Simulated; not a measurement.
# GdSe: the cost of one run

Method: DFT PBE+U (U_eff = 6 eV on Gd 4f), scalar-relativistic, plane waves, PAW.

2 further runs of the same task are left out: 2 that didn't finish. Runs told in other sessions of the task aren't counted.

## Step 1: The structure to begin with

Symmetry: P6_3/mmc, No. 194, hexagonal system. Conventional cell: a = 3.988 Å, b = 3.988 Å, c = 7.329 Å, α = 90.00°, β = 90.00°, γ = 120.00°. Gd (site symmetry -6m2) is surrounded by 6 Se at 2.94 Å. Se (site symmetry -3m) has 6 Gd at 2.94 Å in its first shell of neighbours.

Coordinates:

```cif
data_structure
_symmetry_space_group_name_H-M 'P 1'
_symmetry_Int_Tables_number 1
_cell_length_a 3.9884
_cell_length_b 3.9884
_cell_length_c 7.3285
_cell_angle_alpha 90.000
_cell_angle_beta 90.000
_cell_angle_gamma 120.000
_cell_volume 100.96
loop_
_atom_site_label
_atom_site_type_symbol
_atom_site_fract_x
_atom_site_fract_y
_atom_site_fract_z
_atom_site_occupancy
Gd1 Gd 0.33333 0.66667 0.25000 1
Gd2 Gd 0.66667 0.33333 0.75000 1
Se1 Se 0.00000 0.00000 0.00000 1
Se2 Se 0.00000 0.00000 0.50000 1
```

This cell comes from an earlier session at PBE+U (U_eff = 6 eV on Gd 4f): 25.240 Å³/atom at -0.08 GPa, on a 8×8×4 mesh. The large moments point both ways and cancel.

The changes: atom 1 (Gd) moved 0.12 Å along x.

## Step 2: Atom 1 (Gd) moved 0.12 Å along x

input.yaml reads:

```yaml
crystal:
  lattice:
    - [3.9884382937, 0.0, 0.0]
    - [-1.9942191468, 3.4540888837, 0.0]
    - [0.0, 0.0, 7.3285113202]
  atoms:
    - { symbol: Gd, position: [0.3634202975, 0.6666666667, 0.25], spin: -7.97 }
    - { symbol: Gd, position: [0.6666666667, 0.3333333333, 0.75], spin: 7.97 }
    - { symbol: Se, position: [0.0, 0.0, 4.752e-07] }
    - { symbol: Se, position: [0.0, 0.0, 0.4999995248] }
basis:
  ecutwfc: 420
  ecutrho_ratio: 4
kpoints:
  mp_grid: { grid: [8, 8, 4] }
hamiltonian:
  xc: pbe
  hubbard: { sites: [{ species: Gd, l: f, u_eff: 6.0 }] }
scf:
  occupations: { method: gaussian, width: 0.05 }
  lower_state_search: "off"
output:
  forces: true
  stress: true
  eigenvalues: true
  populations: true
  hubbard: { sites: [{ species: Gd, l: f }] }
  write_density: true
  write_potential: true
  elf: true
  volumetric_format: npy
magnetization:
  spin_polarized: true
checkpoint:
  read: start.run
  write: ck
  compress: false
  write_wavefunctions: false
  write_every: 100000
```

start.run holds the converged state of the cell before the atoms were moved.

The run is started by

```sh
> dft run input.yaml --threads 2 --pin off --max-ram 2662MiB --backend cpu --events-out ev --progress --plain --runs-dir out
```

**Question.** How long does this run take on 2 threads of Arm Neoverse V2, shared host, and how much memory does it need?

About 74 s, with a peak of 1.1 GiB.
